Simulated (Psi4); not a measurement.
# CSeO (carbonyl selenide): B2PLYP/pcseg-2 (density fitting with def2-universal-jkfit, density fitting for correlation, sweep point 3)

What is the vertical ionisation energy of CSeO (carbonyl selenide) at B2PLYP/pcseg-2 (density fitting with def2-universal-jkfit, density fitting for correlation, sweep point 3)? 

The results are computed with Psi4 1.11.

2 further runs of the same task are left out: 2 that didn't finish.

## (1) Starting point

CSeO has 3 atoms, charge 0, and is taken as a singlet. SMILES: `O=C=[Se]`. Geometry: relaxed at PBE0-D4/def2-TZVP.

Bond lengths: O1–C2 1.149 Å, C2–Se3 1.707 Å. Angles: O1–C2–Se3 180.0°.

## (2) A single-point energy at B2PLYP/pcseg-2 (density fitting with def2-universal-jkfit, density fitting for correlation, sweep point 3)

The input, input.dat:

```
memory 1600 mb

molecule molecule1 {
  0 1
  O     -1.54949983     1.88012632    -0.65482790
  C     -0.21565555     0.26168927    -0.09114149
  Se     1.76517428    -2.14179669     0.74596939
  units au
  symmetry c1
}

set {
  puream true
  scf_type df
  dft_radial_points 99
  dft_spherical_points 590
  num_frozen_docc 11
  df_basis_scf def2-universal-jkfit
}

E, wfn = energy('b2plyp/pcseg-2', return_wfn=True)
```

On the command line:

```bash
$ psi4 input.dat output.dat -n 1
```

output.dat:

```text
Psi4 1.11 release

   => Loading Basis Set <=

    Name: PCSEG-2
    Role: ORBITAL
    Keyword: BASIS

         ---------------------------------------------------------
                                   SCF
                              RKS Reference
                        1 Threads,   1525 MiB Core
         ---------------------------------------------------------

  ==> Geometry <==

    Molecular point group: c1
    Full point group: C_inf_v

    Geometry (in Bohr), charge = 0, multiplicity = 1:

       Center              X                  Y                   Z               Mass
    ------------   -----------------  -----------------  -----------------  -----------------
         O            0.000009750669     0.000001595728     4.238212399438    15.994914619570
         C            0.000009750669     0.000001595728     2.066526092228    12.000000000000
         SE          -0.000003415678    -0.000000558987    -1.158560914438    79.916521800000

  Running in c1 symmetry.

  Rotational constants: A = ************  B =      0.13503  C =      0.13503 [cm^-1]
  Rotational constants: A = ************  B =   4048.11015  C =   4048.11015 [MHz]
  Nuclear repulsion =  135.757233535080303

  Charge       = 0
  Multiplicity = 1
  Electrons    = 48
  Nalpha       = 24
  Nbeta        = 24

  ==> Algorithm <==

  SCF Algorithm Type is DF.
  DIIS enabled.
  MOM disabled.
  Fractional occupation disabled.
  Guess Type is SAD.
  Energy threshold   = 1.00e-06
  Density threshold  = 1.00e-06
  Integral threshold = 1.00e-12

  ==> Primary Basis <==

  Basis Set: PCSEG-2
    Blend: PCSEG-2
    Number of shells: 35
    Number of basis functions: 103
    Number of Cartesian functions: 119
    Spherical Harmonics?: true
    Max angular momentum: 3

  ==> DFT Potential <==

   => LibXC <=

    Version 7.1.2

   => Composite Functional: B2PLYP <=

    B2PLYP Double Hybrid Exchange-Correlation Functional

    Deriv               =              1
    GGA                 =           TRUE
    Meta                =          FALSE

    Exchange Hybrid     =           TRUE
    MP2 Hybrid          =           TRUE

   => Exchange Functionals <=

    0.4700     XC_GGA_X_B88

   => Exact (HF) Exchange <=

    0.5300               HF

   => Correlation Functionals <=

    0.7300     XC_GGA_C_LYP

   => MP2 Correlation <=

    0.2700       MP2

   => LibXC Density Thresholds  <==

    XC_GGA_C_LYP:  1.00E-14
    XC_GGA_X_B88:  1.00E-15

   => Molecular Quadrature <=

    Radial Scheme          =       TREUTLER
    Pruning Scheme         =           NONE
    Nuclear Scheme         =       TREUTLER

    Blocking Scheme        =         OCTREE
    BS radius alpha        =              1
    Pruning alpha          =              1
    Radial Points          =             99
    Spherical Points       =            590
    Total Points           =         166354
    Total Blocks           =           1320
    Max Points             =            256
    Max Functions          =            102
    Weights Tolerance      =       1.00E-15

   => Loading Basis Set <=

    Name: DEF2-UNIVERSAL-JKFIT
    Role: JKFIT
    Keyword: DF_BASIS_SCF

  ==> Integral Setup <==

  DFHelper Memory: AOs need 0.036 GiB; user supplied 0.713 GiB.
  SCF_SUBTYPE=INCORE selected. In-core MEM_DF algorithm will be used.
  Using in-core AOs.

  ==> MemDFJK: Density-Fitted J/K Matrices <==

    J tasked:                   Yes
    K tasked:                   Yes
    wK tasked:                   No
    Memory [MiB]:               729
    Algorithm:                 Core
    Schwarz Cutoff:           1E-12
    Mask sparsity (%):       1.7721
    Fitting Condition:        1E-10

   => Auxiliary Basis Set <=

  Basis Set: DEF2-UNIVERSAL-JKFIT
    Blend: DEF2-UNIVERSAL-JKFIT
    Number of shells: 110
    Number of basis functions: 418
    Number of Cartesian functions: 553
    Spherical Harmonics?: true
    Max angular momentum: 5

  Cached 100.0% of DFT collocation blocks in 0.405 [GiB].

  Minimum eigenvalue in the overlap matrix is 1.6257848815E-03.
  Reciprocal condition number of the overlap matrix is 3.1066881992E-04.
    Using symmetric orthogonalization.

  ==> Pre-Iterations <==

  SCF Guess: Superposition of Atomic Densities via on-the-fly atomic UHF (no occupation information).

   -------------------------
    Irrep   Nso     Nmo
   -------------------------
     A        103     103
   -------------------------
    Total     103     103
   -------------------------

  ==> Iterations <==

                           Total Energy        Delta E     RMS |[F,P]|

   @DF-RKS iter SAD: -2511.33260465554349   -2.51133e+03   0.00000e+00
   @DF-RKS iter   1: -2513.77126394003881   -2.43866e+00   1.55550e-02 DIIS/ADIIS
   @DF-RKS iter   2: -2513.86420243710745   -9.29385e-02   1.32816e-02 DIIS/ADIIS
   @DF-RKS iter   3: -2514.27625704420871   -4.12055e-01   2.33567e-03 DIIS/ADIIS
   @DF-RKS iter   4: -2514.30770386949507   -3.14468e-02   5.79189e-04 DIIS/ADIIS
   @DF-RKS iter   5: -2514.30979320080041   -2.08933e-03   1.87719e-04 DIIS/ADIIS
   @DF-RKS iter   6: -2514.30993451770837   -1.41317e-04   4.68583e-05 DIIS
   @DF-RKS iter   7: -2514.30994718150669   -1.26638e-05   8.63629e-06 DIIS
   @DF-RKS iter   8: -2514.30994779524508   -6.13738e-07   2.34790e-06 DIIS
   @DF-RKS iter   9: -2514.30994783950473   -4.42597e-08   2.03562e-07 DIIS
  Energy and wave function converged.

  ==> Post-Iterations <==

   Electrons on quadrature grid:
      Ntotal   =   48.0000000277 ; deviation = 2.768e-08

    Orbital Energies [Eh]
    ---------------------

    Doubly Occupied:

       1A   -456.709432     2A    -59.084813     3A    -52.947033
       4A    -52.945048     5A    -52.945048     6A    -19.823360
       7A    -10.797967     8A     -8.278015     9A     -6.137706
      10A     -6.129230    11A     -6.129230    12A     -2.341727
      13A     -2.336919    14A     -2.336919    15A     -2.329013
      16A     -2.329013    17A     -1.306944    18A     -0.886258
      19A     -0.655476    20A     -0.560197    21A     -0.560197
      22A     -0.527987    23A     -0.329520    24A     -0.329520

    Virtual:

      25A      0.012084    26A      0.012084    27A      0.059986
      28A      0.123035    29A      0.161289    30A      0.199419
      31A      0.199419    32A      0.258622    33A      0.258622
      34A      0.272256    35A      0.354448    36A      0.354448
      37A      0.402612    38A      0.463916    39A      0.463916
      40A      0.548122    41A      0.548122    42A      0.583260
      43A      0.791575    44A      0.813645    45A      0.925290
      46A      0.925290    47A      0.932452    48A      1.158418
      49A      1.158418    50A      1.296584    51A      1.296584
      52A      1.325790    53A      1.378805    54A      1.408492
      55A      1.408492    56A      1.409027    57A      1.409027
      58A      1.490912    59A      1.490912    60A      1.528844
      61A      1.528844    62A      1.613994    63A      1.613994
      64A      1.658571    65A      1.715461    66A      1.715461
      67A      1.861473    68A      1.864418    69A      1.864418
      70A      2.233278    71A      2.259189    72A      2.259189
      73A      2.275241    74A      2.794944    75A      2.794944
      76A      3.150238    77A      3.330751    78A      3.333659
      79A      3.333659    80A      3.411526    81A      3.411526
      82A      3.936557    83A      3.936557    84A      4.051588
      85A      4.051588    86A      4.149611    87A      4.149611
      88A      4.273136    89A      4.287173    90A      4.287173
      91A      4.375552    92A      4.794891    93A      4.794891
      94A      5.043769    95A      5.745284    96A      5.745284
      97A      6.207532    98A      6.207532    99A      6.582833
     100A      6.582833   101A      6.707911   102A      7.495843
     103A      7.713409

    Final Occupation by Irrep:
              A
    DOCC [    24 ]
    NA   [    24 ]
    NB   [    24 ]

  @DF-RKS Final Energy: -2514.30994783950473

   => Energetics <=

    Nuclear Repulsion Energy =            135.7572335350803030
    One-Electron Energy =               -3768.6159217189701849
    Two-Electron Energy =                1166.6867924467176181
    DFT Exchange-Correlation Energy =     -48.1380521023320398
    Empirical Dispersion Energy =           0.0000000000000000
    VV10 Nonlocal Energy =                  0.0000000000000000
    Total Energy =                      -2514.3099478395042752

Computation Completed

Properties will be evaluated at   0.000000,   0.000000,   0.000000 [a0]

Properties computed using the SCF density matrix

 Multipole Moments:

 ------------------------------------------------------------------------------------
     Multipole            Electronic (a.u.)      Nuclear  (a.u.)        Total (a.u.)
 ------------------------------------------------------------------------------------

 L = 1.  Multiply by 2.5417464519 to convert [e a0] to [Debye]
 Dipole X            :         -0.0000204            0.0000204           -0.0000000
 Dipole Y            :         -0.0000033            0.0000033           -0.0000000
 Dipole Z            :         -7.2026751            6.9137847           -0.2888905
 Magnitude           :                                                    0.2888905

 ------------------------------------------------------------------------------------

	total time  =          6 seconds =       0.10 minutes

   => Loading Basis Set <=

    Name: (PCSEG-2 AUX)
    Role: RIFIT
    Keyword: DF_BASIS_MP2

	 --------------------------------------------------------
	                          DF-MP2
	      2nd-Order Density-Fitted Moller-Plesset Theory
	              RMP2 Wavefunction,   1 Threads

	 --------------------------------------------------------

   => Auxiliary Basis Set <=

  Basis Set: (PCSEG-2 AUX)
    Blend: DEF2-TZVPP-RI
    Number of shells: 81
    Number of basis functions: 311
    Number of Cartesian functions: 406
    Spherical Harmonics?: true
    Max angular momentum: 5

	 --------------------------------------------------------
	                 NBF =   103, NAUX =   311
	 --------------------------------------------------------
	   CLASS    FOCC     OCC    AOCC    AVIR     VIR    FVIR
	   PAIRS      11      24      13      79      79       0
	 --------------------------------------------------------

	-----------------------------------------------------------
	 ==================> DF-MP2 Energies <====================
	-----------------------------------------------------------
	 Reference Energy          =   -2514.3099478395047299 [Eh]
	 Singles Energy            =      -0.0000000000000000 [Eh]
	 Same-Spin Energy          =      -0.2066716345768216 [Eh]
	 Opposite-Spin Energy      =      -0.5168594989546331 [Eh]
	 Correlation Energy        =      -0.7235311335314547 [Eh]
	 Total Energy              =   -2515.0334789730363809 [Eh]
	-----------------------------------------------------------
	 ================> DF-SCS-MP2 Energies <==================
	-----------------------------------------------------------
	 SCS Same-Spin Scale       =       0.3333333333333333 [-]
	 SCS Opposite-Spin Scale   =       1.2000000000000000 [-]
	 SCS Same-Spin Energy      =      -0.0688905448589405 [Eh]
	 SCS Opposite-Spin Energy  =      -0.6202313987455598 [Eh]
	 SCS Correlation Energy    =      -0.6891219436045003 [Eh]
	 SCS Total Energy          =   -2514.9990697831090074 [Eh]
	-----------------------------------------------------------

    B2PLYP Energy Summary
    ---------------------
    DFT Reference Energy                  = -2514.3099478395047299
    Scaled MP2 Correlation                =    -0.1953534060534928
    @Final double-hybrid DFT total energy = -2514.5053012455582575

	total time  =          0 seconds =       0.00 minutes

    Psi4 run time: 0:00:06.54
```

Wall time 8.1 s (1 thread of Intel Xeon at 2.70GHz, shared host); peak memory 0.68 GiB.

[end of part 1 of 2]
